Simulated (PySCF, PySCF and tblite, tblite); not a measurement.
# 2-(methylamino)phenol (C7H9NO): a path driven as rotation about a bond, and NMR exchange

How fast is rotation about a bond in 2-(methylamino)phenol (C7H9NO) (`CNc1ccccc1O`), and when do the exchanging lines merge?

Programs: PySCF 2.14.0 with density-fitted response routines of our own, and tblite 0.8.0. All values are computed, except where a source is named. Atoms count from 0 throughout.

### 1 The molecule as given

18 atoms, charge 0, multiplicity 1; geometry from: force field or distance geometry start.

Bonds of the start (Å): C0–H10 1.09, C0–H11 1.10, C0–H9 1.10, C0–N1 1.45, C2–C3 1.38, C2–C7 1.41, C3–C4 1.41, C3–H13 1.09, C4–C5 1.39, C4–H14 1.08, C5–C6 1.39, C5–H15 1.09, C6–C7 1.38, C6–H16 1.09, C7–O8 1.37, N1–C2 1.43, N1–H12 1.00, O8–H17 0.98.

### 2 GFN2-xTB relaxation, start minimum

The job: settings as JSON, then the geometry in Å.

```
{"job": {"xc": "GFN2-xTB", "basis": "xTB", "kind": "relax"}, "charge": 0, "multiplicity": 1}
C     -2.480200    -0.392800    -0.821300
N     -1.390600     0.563000    -0.788400
C     -0.183600     0.167700    -0.129200
C      0.038400    -1.071800     0.435900
C      1.273700    -1.375700     1.044400
C      2.286700    -0.419200     1.067400
C      2.073900     0.846300     0.522400
C      0.846300     1.128400    -0.044800
O      0.615400     2.389400    -0.514200
H     -2.823300    -0.663300     0.191800
H     -2.223700    -1.293300    -1.382800
H     -3.342600     0.073100    -1.327100
H     -1.147600     0.867800    -1.713200
H     -0.714600    -1.856300     0.434800
H      1.439600    -2.347100     1.475100
H      3.244600    -0.652600     1.543100
H      2.844800     1.609500     0.568300
H     -0.365900     2.433200    -0.573800
```

Run with:

```
> OMP_NUM_THREADS=1 python ens_run.py task.json out
```

This one command runs the whole study; its stages follow in the order run.

The program printed:

```text
step      E/eV     max force
  0    -722.37058    1.123
  1    -722.41901    0.602
  2    -722.43307    0.357
  3    -722.44834    0.200
  4    -722.45374    0.240
  5    -722.46041    0.182
  6    -722.46471    0.173
  7    -722.46818    0.138
  8    -722.46971    0.085
  9    -722.47045    0.073
 10    -722.47104    0.069
 11    -722.47166    0.056
 12    -722.47220    0.052
 13    -722.47260    0.048
 14    -722.47291    0.056
 15    -722.47322    0.049
 16    -722.47354    0.043
 17    -722.47387    0.046
 18    -722.47417    0.042
 19    -722.47445    0.044
 20    -722.47474    0.049
 21    -722.47503    0.049
 22    -722.47529    0.036
 23    -722.47551    0.037
 24    -722.47571    0.037
 25    -722.47591    0.040
 26    -722.47610    0.031
 27    -722.47625    0.038
 28    -722.47637    0.033
 29    -722.47646    0.025
 30    -722.47653    0.024
 31    -722.47660    0.021
 32    -722.47666    0.018
 33    -722.47672    0.017
 34    -722.47677    0.016
 35    -722.47680    0.012
 36    -722.47682    0.011
 37    -722.47684    0.012
 38    -722.47686    0.013
 39    -722.47689    0.011
 40    -722.47691    0.010
 41    -722.47693    0.012
 42    -722.47695    0.015
 43    -722.47698    0.012
 44    -722.47700    0.015
 45    -722.47702    0.014
 46    -722.47705    0.015
 47    -722.47708    0.015
 48    -722.47710    0.014
 49    -722.47712    0.010
 50    -722.47714    0.010
 51    -722.47715    0.010
 52    -722.47716    0.007
 53    -722.47717    0.006
 54    -722.47718    0.006
 55    -722.47719    0.008
 56    -722.47720    0.008
 57    -722.47721    0.007
 58    -722.47721    0.006
 59    -722.47722    0.007
 60    -722.47723    0.005
 61    -722.47723    0.004
 62    -722.47723    0.004
 63    -722.47724    0.004
 64    -722.47724    0.005
 65    -722.47724    0.005
 66    -722.47725    0.004
 67    -722.47725    0.004
 68    -722.47725    0.004
 69    -722.47725    0.004
 70    -722.47726    0.003
```

Relaxing gained 0.107 eV and moved the atoms by 0.06 Å on average (rms).

### 3 Relaxed scan, rotation

The job: settings as JSON, then the geometry in Å.

```
{"job": {"xc": "GFN2-xTB", "basis": "xTB", "coordinate": [["t", [3, 2, 1, 0], 0.25], ["t", [3, 2, 1, 12], 0.25], ["t", [7, 2, 1, 0], 0.25], ["t", [7, 2, 1, 12], 0.25]], "kind": "drive"}, "charge": 0, "multiplicity": 1}
C     -2.467828    -0.422463    -0.826870
N     -1.380601     0.525535    -0.752884
C     -0.175672     0.152283    -0.137799
C      0.052038    -1.088678     0.442401
C      1.263242    -1.372095     1.052863
C      2.267952    -0.424924     1.086156
C      2.050354     0.826908     0.534180
C      0.836811     1.124851    -0.057498
O      0.642314     2.380727    -0.571230
H     -2.738532    -0.730345     0.182616
H     -2.231350    -1.316373    -1.418712
H     -3.325875     0.075467    -1.276862
H     -1.224261     0.985029    -1.643385
H     -0.713059    -1.848120     0.411369
H      1.418611    -2.345798     1.492912
H      3.216006    -0.649210     1.550133
H      2.808223     1.593596     0.563868
H     -0.307132     2.539927    -0.642914
```

The program printed:

```text
point  coordinate     E/eV
  0    -51.500     -722.46275
  1    -36.600     -722.43241
  2    -21.500     -722.40343
  3     -6.300     -722.39604
  4      9.000     -722.41453
  5     24.000     -722.44414
  6     38.800     -722.46602
  7     53.400     -722.45328
  8     67.900     -722.38934
  9     83.100     -722.32459
 10     98.400     -722.30942
 11    114.000     -722.39644
```

Hardware: 1 thread of Arm Neoverse N1, shared host.

The highest point is number 10, 3.5 kcal/mol above the first.

### 4 Nudged elastic band, leg 1

Changed since step 3:

```diff
@@ -1,2 +1,2 @@
-{"job": {"xc": "GFN2-xTB", "basis": "xTB", "coordinate": [["t", [3, 2, 1, 0], 0.25], ["t", [3, 2, 1, 12], 0.25], ["t", [7, 2, 1, 0], 0.25], ["t", [7, 2, 1, 12], 0.25]], "kind": "drive"}, "charge": 0, "multiplicity": 1}
+{"job": {"xc": "GFN2-xTB", "basis": "xTB", "kind": "neb"}, "charge": 0, "multiplicity": 1}
 C     -2.467828    -0.422463    -0.826870
```

The program printed:

```text
image   E - E0 / eV
  0       0.0000
  1       0.0232
  2       0.0645
  3       0.0840
  4       0.0662
  5       0.0309
  6       0.0089
```

Hardware: 1 thread of Arm Neoverse N1, shared host.

The highest point is number 3, 1.9 kcal/mol above the first.

### 5 Saddle search, leg 1

The job: settings as JSON, then the geometry in Å.

```
{"job": {"xc": "GFN2-xTB", "basis": "xTB", "kind": "saddle"}, "charge": 0, "multiplicity": 1}
C     -2.484966    -0.100003    -0.608449
N     -1.213251     0.367902    -1.137333
C     -0.065956     0.035348    -0.340167
C      0.258657    -1.239976     0.090374
C      1.390287    -1.447996     0.861096
C      2.203714    -0.379879     1.197617
C      1.887074     0.900812     0.783510
C      0.746997     1.117122     0.020914
O      0.411284     2.365431    -0.378051
H     -2.528663     0.140764     0.452657
H     -2.651950    -1.177549    -0.727011
H     -3.286463     0.432456    -1.122628
H     -1.091339     0.026646    -2.087926
H     -0.373707    -2.073935    -0.178910
H      1.635758    -2.445354     1.193805
H      3.090246    -0.543784     1.791270
H      2.505191     1.745531     1.044470
H     -0.432915     2.276462    -0.855239
```

The program printed:

```text
step      E/eV     max force
  0    -722.39329   0.0408
  1    -722.39758   0.1407
  2    -722.39574   0.0307
  3    -722.39802   0.0271
  4    -722.39832   0.0973
  5    -722.39847   0.0200
  6    -722.39870   0.0102
  7    -722.39870   0.0000
lowest wavenumbers (cm-1): -83.7 136.0 184.3 218.0 283.7 318.4
```

Point group C1; 1 imaginary mode, 84i cm⁻¹, carried by C0, H9, H10, N1. Steps downhill from it reached both ends.

### 6 Nudged elastic band, leg 2

The job: settings as JSON, then the geometry in Å.

```
{"job": {"xc": "GFN2-xTB", "basis": "xTB", "kind": "neb"}, "charge": 0, "multiplicity": 1}
C     -2.425683     0.316155    -0.583811
N     -1.171979     0.022493    -1.270238
C     -0.049828    -0.156578    -0.418716
C      0.501130    -1.399735    -0.146627
C      1.606766    -1.515745     0.678267
C      2.164533    -0.384273     1.245930
C      1.642376     0.866017     0.965150
C      0.548336     0.989576     0.122433
O      0.071861     2.226521    -0.185085
H     -2.283811     1.150594     0.101460
H     -2.803660    -0.535503    -0.003496
H     -3.173617     0.592598    -1.327071
H     -1.293272    -0.794455    -1.861362
H      0.056817    -2.282026    -0.587859
H      2.024004    -2.490218     0.882262
H      3.018916    -0.471047     1.899799
H      2.079273     1.761864     1.376952
H     -0.554352     2.121446    -0.915942
```

The program printed:

```text
image   E - E0 / eV
  0       0.0000
  1       0.0356
  2       0.0951
  3       0.1357
  4       0.1406
  5       0.0546
  6      -0.0000
```

The highest point is number 4, 3.2 kcal/mol above the first.

### 7 Saddle search, leg 2

The job: settings as JSON, then the geometry in Å.

```
{"job": {"xc": "GFN2-xTB", "basis": "xTB", "kind": "saddle"}, "charge": 0, "multiplicity": 1}
C     -2.396501     0.544668    -1.008233
N     -1.518873    -0.462153    -0.457389
C     -0.191984    -0.319144    -0.066896
C      0.570354    -1.488149     0.020106
C      1.856773    -1.494628     0.519243
C      2.435166    -0.311311     0.941056
C      1.713334     0.861687     0.839346
C      0.417138     0.878532     0.342017
O     -0.183102     2.111141     0.298522
H     -2.882635     1.119967    -0.209555
H     -3.188348     0.045615    -1.564889
H     -1.893812     1.230030    -1.700397
H     -1.726917    -1.402496    -0.752393
H      0.120957    -2.417833    -0.303267
H      2.400946    -2.424800     0.582821
H      3.434072    -0.298646     1.348066
H      2.128957     1.804067     1.159794
H     -1.095527     2.023453     0.012046
```

The program printed:

```text
step      E/eV     max force
  0    -722.32780   0.0522
  1    -722.33052   0.1911
  2    -722.32936   0.0504
  3    -722.33109   0.0830
  4    -722.32933   0.0989
  5    -722.32581   0.1465
  6    -722.32364   0.0740
  7    -722.31839   0.0562
  8    -722.31205   0.3383
  9    -722.31558   0.2309
 10    -722.31835   0.0660
 11    -722.31779   0.0258
 12    -722.31672   0.0210
 13    -722.31509   0.0185
 14    -722.31304   0.0288
 15    -722.31135   0.0391
 16    -722.31028   0.0249
 17    -722.31013   0.0895
 18    -722.31028   0.0192
 19    -722.31049   0.0527
 20    -722.31043   0.0065
 21    -722.31056   0.0162
 22    -722.31060   0.0095
 23    -722.31061   0.0046
 24    -722.31061   0.0036
lowest wavenumbers (cm-1): -148.1 72.9 177.4 220.4 252.4 266.5
```

Point group C1; 1 imaginary mode, 148i cm⁻¹, carried by N1, C0, H12. Steps downhill from it reached both ends.

### 8 Shieldings, start: PBE0/pcSseg-1

The job: settings as JSON, then the geometry in Å.

```
{"job": {"kind": "nmr", "xc": "PBE0", "basis": "pcSseg-1", "pop": false}, "charge": 0, "multiplicity": 1}
C     -2.467828    -0.422463    -0.826870
N     -1.380601     0.525535    -0.752884
C     -0.175672     0.152283    -0.137799
C      0.052038    -1.088678     0.442401
C      1.263242    -1.372095     1.052863
C      2.267952    -0.424924     1.086156
C      2.050354     0.826908     0.534180
C      0.836811     1.124851    -0.057498
O      0.642314     2.380727    -0.571230
H     -2.738532    -0.730345     0.182616
H     -2.231350    -1.316373    -1.418712
H     -3.325875     0.075467    -1.276862
H     -1.224261     0.985029    -1.643385
H     -0.713059    -1.848120     0.411369
H      1.418611    -2.345798     1.492912
H      3.216006    -0.649210     1.550133
H      2.808223     1.593596     0.563868
H     -0.307132     2.539927    -0.642914
```

The program printed:

```text
coarse grid: 15336 points
cycle   1  E = -401.4704545541  dE =  1.629e+00  |g| = 6.418e-01  |ddm| = 4.145e+00
cycle   2  E = -401.4181955427  dE =  5.226e-02  |g| = 8.414e-01  |ddm| = 1.529e+00
cycle   3  E = -401.5550378262  dE = -1.368e-01  |g| = 1.232e-01  |ddm| = 9.278e-01
cycle   4  E = -401.5582854170  dE = -3.248e-03  |g| = 4.197e-02  |ddm| = 1.677e-01
cycle   5  E = -401.5586848365  dE = -3.994e-04  |g| = 1.495e-02  |ddm| = 5.985e-02
cycle   6  E = -401.5587367940  dE = -5.196e-05  |g| = 4.502e-03  |ddm| = 1.845e-02
cycle   7  E = -401.5587415792  dE = -4.785e-06  |g| = 7.778e-04  |ddm| = 4.441e-03
final grid: 149008 points
cycle   8  E = -401.6192567782  dE = -5.153e-05  |g| = 1.088e-02  |ddm| = 5.806e-02
cycle   9  E = -401.6192347614  dE =  2.202e-05  |g| = 1.533e-02  |ddm| = 2.472e-02
cycle  10  E = -401.6192823364  dE = -4.758e-05  |g| = 1.745e-03  |ddm| = 1.557e-02
cycle  11  E = -401.6192829713  dE = -6.349e-07  |g| = 2.523e-04  |ddm| = 1.831e-03
cycle  12  E = -401.6192829802  dE = -8.832e-09  |g| = 1.608e-04  |ddm| = 3.965e-04
cycle  13  E = -401.6192829869  dE = -6.766e-09  |g| = 3.971e-05  |ddm| = 1.937e-04
cycle  14  E = -401.6192829874  dE = -4.168e-10  |g| = 7.123e-06  |ddm| = 5.139e-05
converged SCF energy = -401.6192829874

GIAO shielding tensors (ppm)
atom      isotropic    diamagn.    paramagn.     s11        s22        s33       span
  0 C      154.155     244.630     -90.476    131.872    148.463    182.128     50.256
  1 N      205.273     326.455    -121.183    168.217    210.300    237.301     69.084
  2 C       46.296     258.622    -212.326    -23.043     16.940    144.990    168.033
  3 C       70.602     254.476    -183.874    -23.739     55.883    179.663    203.401
  4 C       61.304     253.261    -191.958    -45.438     51.955    177.394    222.832
  5 C       60.853     254.770    -193.918    -45.239     51.402    176.394    221.633
  6 C       66.325     253.540    -187.215    -21.059     52.579    167.454    188.514
  7 C       32.839     251.465    -218.627    -44.983     22.751    120.747    165.729
  8 O      231.384     389.261    -157.877    181.113    212.132    300.906    119.793
  9 H       28.802      29.777      -0.975     25.111     26.224     35.070      9.959
 10 H       28.748      29.349      -0.601     24.834     25.758     35.652     10.817
 11 H       28.526      27.595       0.931     23.264     27.151     35.164     11.900
 12 H       29.752      36.050      -6.298     19.479     32.037     37.739     18.259
 13 H       24.846      33.568      -8.722     20.315     24.262     29.961      9.646
 14 H       24.551      30.585      -6.034     20.906     25.586     27.162      6.256
 15 H       24.527      29.820      -5.293     21.013     25.843     26.724      5.711
 16 H       24.423      29.907      -5.485     20.551     24.804     27.913      7.362
 17 H       27.665      34.232      -6.566     17.855     28.904     36.237     18.382
```

Run time: 49 s. Hardware: 1 thread of Arm Neoverse N1, shared host; peak memory 0.88 GiB.

In short: HOMO -5.87 eV, LUMO 0.19 eV; dipole 2.64 D.

### 9 Shieldings, saddle of leg 2: PBE0/pcSseg-1

The job: settings as JSON, then the geometry in Å.

```
{"job": {"kind": "nmr", "xc": "PBE0", "basis": "pcSseg-1", "pop": false}, "charge": 0, "multiplicity": 1}
C     -2.441990     0.535653    -0.917706
N     -1.426053    -0.454643    -0.682061
C     -0.163180    -0.317222    -0.130276
C      0.585646    -1.490786     0.009708
C      1.844365    -1.501504     0.573311
C      2.404226    -0.319678     1.024232
C      1.691298     0.854742     0.884984
C      0.427132     0.878364     0.311412
O     -0.154703     2.119820     0.222857
H     -2.678306     1.091268    -0.004384
H     -3.352709     0.021357    -1.222624
H     -2.181802     1.238613    -1.723524
H     -1.603451    -1.366333    -1.065837
H      0.148424    -2.417622    -0.336978
H      2.382582    -2.433227     0.660601
H      3.385267    -0.308195     1.472419
H      2.098756     1.798251     1.213057
H     -0.965502     2.071142    -0.289192
```

The program printed:

```text
coarse grid: 15336 points
cycle   1  E = -401.4534015531  dE =  1.668e+00  |g| = 6.585e-01  |ddm| = 4.150e+00
cycle   2  E = -401.3915419196  dE =  6.186e-02  |g| = 8.767e-01  |ddm| = 1.409e+00
cycle   3  E = -401.5429859661  dE = -1.514e-01  |g| = 1.324e-01  |ddm| = 8.384e-01
cycle   4  E = -401.5468828349  dE = -3.897e-03  |g| = 4.394e-02  |ddm| = 1.693e-01
cycle   5  E = -401.5473160096  dE = -4.332e-04  |g| = 1.769e-02  |ddm| = 6.166e-02
cycle   6  E = -401.5473914662  dE = -7.546e-05  |g| = 3.929e-03  |ddm| = 1.990e-02
cycle   7  E = -401.5473949239  dE = -3.458e-06  |g| = 7.676e-04  |ddm| = 3.801e-03
final grid: 149008 points
cycle   8  E = -401.6072825656  dE = -3.952e-05  |g| = 1.022e-02  |ddm| = 5.034e-02
cycle   9  E = -401.6072641844  dE =  1.838e-05  |g| = 1.423e-02  |ddm| = 2.144e-02
cycle  10  E = -401.6073052344  dE = -4.105e-05  |g| = 1.642e-03  |ddm| = 1.264e-02
cycle  11  E = -401.6073057871  dE = -5.527e-07  |g| = 2.160e-04  |ddm| = 1.581e-03
cycle  12  E = -401.6073057922  dE = -5.089e-09  |g| = 1.525e-04  |ddm| = 3.328e-04
cycle  13  E = -401.6073057984  dE = -6.264e-09  |g| = 3.058e-05  |ddm| = 1.743e-04
cycle  14  E = -401.6073057987  dE = -2.443e-10  |g| = 7.479e-06  |ddm| = 3.654e-05
converged SCF energy = -401.6073057987

GIAO shielding tensors (ppm)
atom      isotropic    diamagn.    paramagn.     s11        s22        s33       span
  0 C      154.449     245.545     -91.096    133.640    143.249    186.459     52.819
  1 N      206.477     326.358    -119.880    159.741    185.219    274.472    114.731
  2 C       50.743     254.588    -203.845    -14.053     20.832    145.450    159.503
  3 C       66.712     256.045    -189.333    -21.767     67.842    154.060    175.827
  4 C       60.722     252.723    -192.001    -45.614     51.978    175.803    221.417
  5 C       64.680     254.295    -189.615    -36.532     55.061    175.510    212.042
  6 C       62.372     252.523    -190.151    -27.678     52.056    162.739    190.416
  7 C       38.364     250.467    -212.103    -25.311     26.752    113.650    138.961
  8 O      238.481     389.197    -150.716    202.166    246.816    266.461     64.295
  9 H       28.043      29.758      -1.715     24.009     26.376     33.744      9.735
 10 H       28.587      27.481       1.106     23.927     26.771     35.064     11.137
 11 H       28.116      29.215      -1.099     24.129     25.508     34.712     10.583
 12 H       29.131      36.508      -7.377     18.988     30.079     38.325     19.337
 13 H       25.356      33.363      -8.007     21.459     24.910     29.699      8.241
 14 H       24.828      30.117      -5.290     21.629     25.820     27.034      5.406
 15 H       24.942      29.714      -4.772     21.760     26.321     26.744      4.984
 16 H       24.596      30.260      -5.664     21.263     24.435     28.090      6.827
 17 H       26.825      34.825      -8.000     15.250     26.765     38.460     23.210
```

Wall time 48 s (1 thread of Arm Neoverse N1, shared host); peak memory 0.93 GiB.

Key values: HOMO -5.42 eV, LUMO 0.23 eV; dipole 3.43 D.

### 10 Shieldings, end: PBE0/pcSseg-1

The job: settings as JSON, then the geometry in Å.

```
{"job": {"kind": "nmr", "xc": "PBE0", "basis": "pcSseg-1", "pop": false}, "charge": 0, "multiplicity": 1}
C     -2.129379     0.448726    -1.268807
N     -1.721826    -0.160021    -0.006849
C     -0.319025    -0.249285     0.193127
C      0.384530    -1.439723     0.087614
C      1.750136    -1.474126     0.311991
C      2.424779    -0.310406     0.635005
C      1.733999     0.881084     0.769475
C      0.362672     0.916692     0.567672
O     -0.314683     2.082723     0.750714
H     -3.205889     0.618252    -1.242334
H     -1.892614    -0.176114    -2.139622
H     -1.624174     1.404936    -1.396603
H     -2.143720    -1.080020     0.077263
H     -0.146899    -2.345574    -0.172290
H      2.284598    -2.408124     0.226210
H      3.491713    -0.329955     0.797889
H      2.237731     1.793224     1.047741
H     -1.259274     1.870525     0.754281
```

The program printed:

```text
coarse grid: 15336 points
cycle   1  E = -401.4760679452  dE =  1.604e+00  |g| = 6.261e-01  |ddm| = 4.147e+00
cycle   2  E = -401.4318735608  dE =  4.419e-02  |g| = 8.107e-01  |ddm| = 1.435e+00
cycle   3  E = -401.5551359268  dE = -1.233e-01  |g| = 1.216e-01  |ddm| = 8.838e-01
cycle   4  E = -401.5582034574  dE = -3.068e-03  |g| = 3.920e-02  |ddm| = 1.598e-01
cycle   5  E = -401.5585490015  dE = -3.455e-04  |g| = 1.332e-02  |ddm| = 5.604e-02
cycle   6  E = -401.5585887936  dE = -3.979e-05  |g| = 4.867e-03  |ddm| = 1.728e-02
cycle   7  E = -401.5585946715  dE = -5.878e-06  |g| = 7.618e-04  |ddm| = 4.774e-03
final grid: 149008 points
cycle   8  E = -401.6192838977  dE = -3.949e-05  |g| = 1.081e-02  |ddm| = 4.992e-02
cycle   9  E = -401.6192609883  dE =  2.291e-05  |g| = 1.543e-02  |ddm| = 2.492e-02
cycle  10  E = -401.6193091924  dE = -4.820e-05  |g| = 1.738e-03  |ddm| = 1.559e-02
cycle  11  E = -401.6193098134  dE = -6.210e-07  |g| = 2.150e-04  |ddm| = 1.779e-03
cycle  12  E = -401.6193098186  dE = -5.134e-09  |g| = 1.486e-04  |ddm| = 3.555e-04
cycle  13  E = -401.6193098245  dE = -5.962e-09  |g| = 3.196e-05  |ddm| = 1.786e-04
cycle  14  E = -401.6193098248  dE = -2.606e-10  |g| = 7.291e-06  |ddm| = 3.844e-05
converged SCF energy = -401.6193098248

GIAO shielding tensors (ppm)
atom      isotropic    diamagn.    paramagn.     s11        s22        s33       span
  0 C      148.465     245.778     -97.312    123.002    137.479    184.916     61.914
  1 N      208.800     322.422    -113.622    168.086    202.473    255.839     87.753
  2 C       45.829     260.553    -214.724    -25.719     21.406    141.801    167.520
  3 C       60.051     253.226    -193.175    -35.583     58.117    157.619    193.202
  4 C       62.338     254.251    -191.913    -41.254     52.055    176.212    217.466
  5 C       56.060     254.502    -198.442    -51.580     44.237    175.523    227.104
  6 C       66.145     253.148    -187.003    -21.029     51.485    167.977    189.006
  7 C       29.291     249.895    -220.605    -50.714     16.094    122.492    173.205
  8 O      224.878     390.325    -165.447    167.399    199.155    308.082    140.683
  9 H       28.874      28.185       0.689     24.891     25.893     35.838     10.947
 10 H       29.061      29.622      -0.561     24.137     27.412     35.633     11.496
 11 H       29.015      30.550      -1.535     23.649     29.546     33.851     10.201
 12 H       29.611      34.685      -5.074     20.636     29.120     39.077     18.441
 13 H       24.623      33.302      -8.679     21.025     24.285     28.558      7.533
 14 H       24.700      30.338      -5.639     21.168     25.861     27.069      5.900
 15 H       24.365      29.749      -5.383     21.000     25.427     26.669      5.669
 16 H       24.451      29.912      -5.461     20.649     24.737     27.966      7.317
 17 H       26.269      33.755      -7.486     16.935     27.089     34.783     17.848
```

Run time: 49 s. Hardware: 1 thread of Arm Neoverse N1, shared host; peak memory 0.82 GiB.

This run: HOMO -6.15 eV, LUMO -0.05 eV; dipole 2.41 D.

(Continued in part 2 of 3.)
